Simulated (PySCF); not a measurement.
# H2 (hydrogen): B2PLYP/aug-cc-pVTZ

Aim: the vertical electron affinity of H2 (hydrogen) at B2PLYP/aug-cc-pVTZ, from 2 runs. The job is set up through a Python script.

The results are computed with PySCF 2.14.0.

3 further runs of the same task are left out: 3 set aside as unsound or not needed.

### Step 1. Starting point

The species is H2 (2 atoms), meant as a singlet with charge 0. SMILES: `[H][H]`. The coordinates come from a PBE0-D4/def2-TZVP relaxation.

Bond lengths: H1–H2 0.746 Å.

### Step 2. A single-point energy at B2PLYP/aug-cc-pVTZ

File run.py:

```python
from pyscf import gto, dft, mp

mol = gto.M(
    atom='''
H      0.603390    -0.187461     0.312750
H     -0.603390     0.187461    -0.312750
''',
    spin=0,
    max_memory=1860,
    unit='bohr',
    basis='aug-cc-pvtz',
    verbose=3,
)

calc0 = dft.RKS(mol, xc='0.53*HF + 0.47*B88, 0.73*LYP')
calc0.grids.level = 5
calc0.conv_tol = 1e-10
calc0.kernel()
if not calc0.converged:
    calc0 = calc0.newton().run(calc0.mo_coeff, calc0.mo_occ)

pt = mp.MP2(calc0).run()
energy = calc0.e_tot + 0.27 * pt.e_corr
print('PT2 part  %.8f' % (0.27 * pt.e_corr))
print('E = %.10f Eh' % energy)
```

The run is started by

```console
$ OMP_NUM_THREADS=1 python run.py
```

The program printed:

```text
converged SCF energy = -1.15978954942122
E(RMP2) = -1.1978004439623  E_corr = -0.0380108945410715
E(SCS-RMP2) = -1.20540262287051  E_corr = -0.0456130734492858
PT2 part  -0.01026294
E = -1.1700524909 Eh
```

It took 1.4 s on 1 thread of Arm Neoverse V1, shared host; peak memory 0.2 GiB.

### Step 3. The doublet anion

File job.py:

```python
from pyscf import gto, dft, mp

system = gto.M(
    atom='''
H        0.319300      -0.099200       0.165500
H       -0.319300       0.099200      -0.165500
''',
    basis='aug-cc-pvtz',
    verbose=4,
    charge=-1,
    max_memory=1860,
    spin=1,
)

mf = dft.UKS(system, xc='0.53*HF + 0.47*B88, 0.73*LYP')
mf.conv_tol = 1e-10
mf.grids.level = 5
mf.kernel()
if not mf.converged:
    mf = mf.newton().run(mf.mo_coeff, mf.mo_occ)

pt = mp.MP2(mf).run()
energy = mf.e_tot + 0.27 * pt.e_corr
print('PT2 part  %.8f' % (0.27 * pt.e_corr))
print('Final energy', energy)
```

The run is started by

```console
$ OMP_NUM_THREADS=1 python job.py
```

The program printed:

```text
PySCF version 2.14.0

[INPUT] num. atoms = 2
[INPUT] num. electrons = 3
[INPUT] charge = -1
[INPUT] spin (= nelec alpha-beta = 2S) = 1
[INPUT] symmetry False subgroup None
[INPUT] Mole.unit = angstrom
[INPUT] Symbol           X                Y                Z      unit          X                Y                Z       unit  Magmom
[INPUT]  1 H      0.319300000000  -0.099200000000   0.165500000000 AA    0.603389551574  -0.187460831557   0.312749673616 Bohr   0.0
[INPUT]  2 H     -0.319300000000   0.099200000000  -0.165500000000 AA   -0.603389551574   0.187460831557  -0.312749673616 Bohr   0.0

nuclear repulsion = 0.709214241353574
number of shells = 18
number of NR pGTOs = 50
number of NR cGTOs = 46
basis = aug-cc-pvtz
ecp = {}

[... 36 lines left out ...]
WARN: HOMO 0.0258053565988336 >= LUMO 0.0258053565988337
[... 34 lines left out ...]
converged SCF energy = -1.11348533911304  <S^2> = 0.75007909  2S+1 = 2.0000791
[... 1 line left out ...]
******** <class 'pyscf.mp.ump2.UMP2'> ********
nocc = (np.int64(2), np.int64(1)), nmo = (46, 46)
E(UMP2) = -1.1540824482359  E_corr = -0.0405971091228658
E(SCS-UMP2) = -1.16097426295163  E_corr = -0.0474889238385892
E_corr(same-spin) = -0.0014164697409805
E_corr(oppo-spin) = -0.0391806393818853
PT2 part  -0.01096122
Final energy -1.1244465585762113
```

It took 2.2 s on 1 thread of Arm Neoverse V1, shared host; peak memory 0.21 GiB.

### Step 4. Results

At B2PLYP/aug-cc-pVTZ:

```
                                                               quantity        value
                                               singlet H2: total energy  -1.17005 Eh
                                   singlet H2: dipole moment (SCF part)       0.00 D
                          singlet H2: HOMO energy (SCF part's orbitals)    -13.59 eV
                          singlet H2: LUMO energy (SCF part's orbitals)      0.92 eV
                        singlet H2: HOMO–LUMO gap (SCF part's orbitals)     14.51 eV
                                            doublet anion: total energy  -1.12445 Eh
doublet anion: HOMO energy (SCF part's orbitals) (highest over α and β)      1.89 eV
 doublet anion: LUMO energy (SCF part's orbitals) (lowest over α and β)      3.64 eV
                                                    doublet anion: ⟨S²⟩        0.750
                      vertical electron affinity (to the doublet anion)    -1.241 eV
```

In words: The anion lies 1.24 eV (120 kJ/mol) above the neutral: the electron isn't bound at this level, and such a value depends on the basis. The HOMO (doublet anion) lies at positive energy, 1.89 eV; only total energies tell whether the electron is bound.
